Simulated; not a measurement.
# C2H7Ga: molecular dynamics, part 2 of 2

Aim: follow the molecule's vibrations and see whether its bonds hold. The start is relaxed first. Runs: 250 steps of 0.5 fs under a Langevin thermostat at 200 K; 40 steps of 2.5 fs under a Langevin thermostat at 200 K.

RKS r2SCAN-D4/def2-SVP. Earlier steps stand in the parts before.

## (7) Run 2

40 steps of 2.5 fs under a Langevin thermostat at 200 K, starting from the last frame of an earlier run, with new velocities.

The input, input.yaml:

```yaml
crystal:
  periodic: [false, false, false]
  atoms:
    - { symbol: Ga, position_ang: [0.075779, 0.207554, -0.009904] }
    - { symbol: H, position_ang: [0.141342, -0.717452, 1.351726] }
    - { symbol: H, position_ang: [1.424021, 0.631839, -0.603165] }
    - { symbol: C, position_ang: [-1.715645, 0.596363, -0.78038] }
    - { symbol: H, position_ang: [-2.574806, 0.33931, -0.109312] }
    - { symbol: H, position_ang: [-1.795594, 1.697328, -0.846127] }
    - { symbol: C, position_ang: [-1.87497, 0.025365, -2.161824] }
    - { symbol: H, position_ang: [-2.796176, 0.382384, -2.663541] }
    - { symbol: H, position_ang: [-1.095528, 0.330405, -2.834195] }
    - { symbol: H, position_ang: [-1.943272, -1.061549, -2.140942] }
basis:
  gaussian: { orbitals: def2-SVP }
hamiltonian:
  xc: r2scan
  dispersion: d4
md:
  timestep: 2.5
  n_steps: 40
  ensemble: nvt_langevin
  temperature: 200.0
  initial_velocities: maxwell_boltzmann
  seed: 238555
  friction: 0.02
```

Run with:

```sh
$ dft run input.yaml --threads 4 --pin off --max-ram 5120MiB --backend cpu --events-out ev --progress --plain --runs-dir out
```

What it wrote, shortened:

```text
Warning: RAYON_NUM_THREADS=4 ignored (pool sized by the plan → 4); use --threads N
[...]
Functional definition: r2SCAN
[...]
1077 factors; their error is unknown
[...]
mean field -54555.49520554 eV, -2004.8774697610 hartree, gradient 1.8e-5 eV, S^2 0.000000; 0 other end points of the search recorded, 0 dependent functions left out
[...]
reference -54555.49521744 eV, -2004.8774701980 hartree; 25, 25 occupied and 70, 70 virtual orbitals, 1077 factors
md step     0: t =     0.00 fs  T =   180.0 K  F+E_penalty+E_count = -54555.53402685 eV  E_kin = 0.232668 eV  (27 SCF iters)
[...]
md step    10: t =    25.00 fs  T =   201.6 K  F+E_penalty+E_count = -54555.48353411 eV  E_kin = 0.260588 eV  (29 SCF iters, 3 dispersion substeps)
[...]
md step    20: t =    50.00 fs  T =   113.6 K  F+E_penalty+E_count = -54555.48899903 eV  E_kin = 0.146887 eV  (29 SCF iters, 3 dispersion substeps)
[...]
Total energy: -54555.36867812 eV, -2004.8728199639 hartree
Atom 0 at     0.145995     0.077052    -0.065349 Å, force    -1.597115    -0.609737     0.480668 eV/Å
Atom 1 at    -0.053526    -0.904078     1.228774 Å, force     0.296481     0.454566    -0.550546 eV/Å
Atom 2 at     1.519258     0.486319    -0.602269 Å, force     0.506017     0.138038    -0.171284 eV/Å
Atom 3 at    -1.604168     0.724809    -0.922917 Å, force     2.007189    -0.024339    -0.290046 eV/Å
Atom 4 at    -2.376146     0.629147    -0.181166 Å, force    -0.702629     0.161938     0.638501 eV/Å
Atom 5 at    -1.357570     1.810052    -1.112814 Å, force    -0.554168    -0.659385     0.063461 eV/Å
Atom 6 at    -2.005849     0.034729    -2.226927 Å, force     1.005206     0.557445    -0.362489 eV/Å
Atom 7 at    -2.763178     0.601715    -2.700567 Å, force    -1.347445     1.142492    -0.707162 eV/Å
Atom 8 at    -1.211932     0.042544    -2.994049 Å, force     0.221275    -0.227675     0.203906 eV/Å
Atom 9 at    -2.459377    -0.945211    -2.222567 Å, force     0.165189    -0.933340     0.694993 eV/Å
Dipole moment:    -0.074010     0.094864    -0.113331 e Å
```

Wall time 67 s (4 threads of Arm Neoverse V1, shared host); peak memory 0.16 GiB.

## (8) What the atoms did

One step in 2; energies are changes from step 0:

| time (fs) | T (K) | potential energy change (meV/atom) |
| --- | --- | --- |
| 0.0 | 180 | 0.0 |
| 5.0 | 126 | 10.4 |
| 10.0 | 151 | 7.4 |
| 15.0 | 184 | 0.1 |
| 20.0 | 142 | 0.1 |
| 25.0 | 202 | 5.0 |
| 30.0 | 189 | 1.3 |
| 35.0 | 173 | 11.4 |
| 40.0 | 175 | 2.4 |
| 45.0 | 126 | 5.9 |
| 50.0 | 114 | 4.5 |
| 55.0 | 152 | -2.0 |
| 60.0 | 90 | 7.3 |
| 65.0 | 128 | 2.1 |
| 70.0 | 119 | 5.5 |
| 75.0 | 98 | 14.4 |
| 80.0 | 169 | 6.2 |
| 85.0 | 162 | 11.5 |
| 90.0 | 183 | 8.0 |
| 95.0 | 227 | 9.0 |
| 100.0 | 195 | 16.5 |

time (fs), T (K) and a bar:
```
      0.0        180 ####################
      5.0        126 ########
      7.5        112 #####
     12.5        194 #######################
     17.5        126 ########
     22.5        181 ####################
     25.0        202 ########################
     30.0        189 ######################
     35.0        173 ##################
     40.0        175 ###################
     42.5         98 ##
     47.5        136 ##########
     52.5         95 #
     57.5        118 ######
     60.0         90 
     65.0        128 ########
     70.0        119 ######
     75.0         98 ##
     77.5        121 #######
     82.5        163 ################
     87.5        169 #################
     92.5        227 ##############################
     95.0        227 ##############################
    100.0        195 #######################
```

## (9) Frames from the trajectory

Extended XYZ, with forces in eV/Å:

```xyz
10
time_fs=12.5 T=194 dE=0.0591
Ga    0.077    0.193   -0.011    0.496   -0.333    0.250
H     0.100   -0.742    1.272    0.257    0.139   -0.111
H     1.422    0.729   -0.720   -0.511   -0.183    0.272
C    -1.683    0.599   -0.727    0.361   -0.468   -2.375
H    -2.508    0.256   -0.134   -0.657   -0.153    0.798
H    -1.710    1.685   -0.820   -0.271    0.550    0.083
C    -1.879    0.022   -2.208    1.920   -1.338    1.801
H    -2.734    0.423   -2.681   -1.329    0.624   -0.742
H    -0.984    0.218   -2.822   -0.123    0.250   -0.124
H    -1.957   -1.109   -2.211   -0.144    0.911    0.148
10
time_fs=25.0 T=202 dE=0.0505
Ga    0.084    0.175   -0.011    1.278    0.979   -1.254
H     0.313   -0.758    1.154    0.060   -0.550    0.761
H     1.453    0.821   -0.739   -0.922   -0.414    0.482
C    -1.655    0.592   -0.802   -0.646    0.319    1.412
H    -2.394    0.181   -0.061    0.130    0.058   -0.675
H    -1.836    1.692   -0.742    0.275   -0.290   -0.213
C    -1.832    0.056   -2.198   -0.306   -0.261   -1.332
H    -2.678    0.526   -2.743   -0.038   -0.034    0.271
H    -0.967    0.263   -2.873   -0.130   -0.185    0.397
H    -2.047   -1.038   -2.242    0.297    0.379    0.152
10
time_fs=37.5 T=194 dE=0.0725
Ga    0.100    0.150   -0.032   -0.345   -0.290    0.642
H     0.386   -0.758    1.216   -0.144   -0.061   -0.022
H     1.309    0.797   -0.680    0.701    0.338   -0.468
C    -1.633    0.614   -0.793   -1.910   -0.783   -0.512
H    -2.569    0.316   -0.192    1.261    0.352   -0.511
H    -1.669    1.705   -0.880    0.104    0.411    0.200
C    -1.821    0.062   -2.268   -1.287    0.487    1.284
H    -2.640    0.646   -2.817    0.878   -0.862    0.583
H    -0.895    0.184   -2.797    0.729    0.010   -0.802
H    -2.076   -1.018   -2.198    0.013    0.398   -0.394
10
time_fs=50.0 T=114 dE=0.0450
Ga    0.118    0.136   -0.040   -1.044   -0.804    0.847
H     0.290   -0.837    1.255   -0.015    0.459   -0.591
H     1.277    0.801   -0.742    0.908    0.314   -0.374
C    -1.647    0.623   -0.845    1.771    0.512   -0.244
H    -2.452    0.463   -0.155   -0.994   -0.412    0.330
H    -1.504    1.728   -0.895   -0.195   -0.198   -0.100
C    -1.814    0.076   -2.262   -0.090   -0.393   -0.219
H    -2.584    0.616   -2.798   -0.560    0.488   -0.367
H    -0.914    0.158   -2.907   -0.001    0.043    0.360
H    -2.148   -0.975   -2.332    0.222   -0.009    0.359
10
time_fs=62.5 T=97 dE=0.0764
Ga    0.134    0.125   -0.036    0.094    0.726   -0.698
H     0.312   -0.781    1.236   -0.022    0.043   -0.111
H     1.411    0.786   -0.821   -0.494   -0.434    0.447
C    -1.617    0.644   -0.882    0.373    0.793   -0.614
H    -2.464    0.350   -0.295   -0.798   -0.231    0.913
H    -1.716    1.755   -0.998    0.465   -0.371    0.464
C    -1.853    0.079   -2.293    1.996   -0.495    0.483
H    -2.568    0.665   -2.835   -0.862    0.354   -0.508
H    -0.887    0.129   -2.876   -0.773   -0.299    0.138
H    -2.186   -0.963   -2.180    0.021   -0.086   -0.514
10
time_fs=75.0 T=98 dE=0.1441
Ga    0.144    0.111   -0.035    0.492    0.424   -1.113
H     0.296   -0.866    1.171   -0.040   -0.029    0.164
H     1.556    0.652   -0.773   -0.996   -0.333    0.538
C    -1.619    0.670   -0.875    0.133   -1.857    0.199
H    -2.441    0.319   -0.182    0.546    0.305   -0.637
H    -1.598    1.753   -0.797   -0.121    0.671   -0.439
C    -1.851    0.076   -2.328   -1.489    0.758    0.844
H    -2.644    0.678   -2.872    0.841   -0.372    0.306
H    -0.990   -0.060   -2.976    0.630    0.457   -0.168
H    -2.288   -0.934   -2.273    0.003   -0.024    0.305
10
time_fs=87.5 T=169 dE=0.0639
Ga    0.155    0.094   -0.052   -1.486   -0.471    0.041
H     0.113   -0.956    1.117    0.008    0.074    0.077
H     1.488    0.516   -0.599    0.925    0.423   -0.406
C    -1.586    0.653   -0.898   -0.933    0.318    0.752
H    -2.456    0.438   -0.192    0.890    0.154   -0.542
H    -1.621    1.747   -1.029    0.337    0.223    0.296
C    -1.917    0.067   -2.276    0.396    0.304   -0.074
H    -2.621    0.708   -2.877    0.335   -0.593    0.501
H    -0.996   -0.057   -2.868   -0.043    0.054   -0.282
H    -2.313   -0.931   -2.115   -0.428   -0.486   -0.363
10
time_fs=100.0 T=195 dE=0.1654
Ga    0.146    0.077   -0.065   -1.597   -0.610    0.481
H    -0.053   -0.904    1.229    0.296    0.455   -0.550
H     1.519    0.486   -0.602    0.506    0.138   -0.171
C    -1.604    0.725   -0.923    2.007   -0.024   -0.290
H    -2.376    0.629   -0.181   -0.703    0.162    0.638
H    -1.358    1.810   -1.113   -0.554   -0.659    0.064
C    -2.006    0.035   -2.227    1.005    0.557   -0.362
H    -2.763    0.602   -2.701   -1.347    1.143   -0.707
H    -1.212    0.043   -2.994    0.221   -0.228    0.204
H    -2.459   -0.945   -2.223    0.165   -0.933    0.695
```

On run 2: Against a set 200 K the second half averages 151 K, going from 114 to 195 K over that half. A step of 2.5 fs is long for atoms as light as 1 u, and this run prints no conserved energy by which to check it. The bonds all hold.

## (10) Summary of results

What follows sums up all 2 parts.

| quantity | value |
| --- | --- |
| relaxation of the start | 5 moves, 0.103 eV lower |
| run 1: length | 250 steps of 0.5 fs |
| run 1: temperature, first and last step | 180 and 162 K |
| run 1: temperature, second half | mean 160 K, from 114 to 222 K |
| run 1: potential energy, second half | +14 meV/atom from this run's first step |
| run 1: bonds formed or broken | 0 |
| run 2: length | 40 steps of 2.5 fs |
| run 2: temperature, first and last step | 180 and 195 K |
| run 2: temperature, second half | mean 151 K, from 90 to 271 K |
| run 2: potential energy, second half | +7 meV/atom from this run's first step |
| run 2: bonds formed or broken | 0 |

What this shows: Mean temperatures of the second halves: 160 K, 151 K. No bond formed or broke in any run. A run of 100 fs with 10 atoms shows the motion but fixes no equilibrium value. The nuclei move classically, without zero-point motion, which matters most for hydrogen.
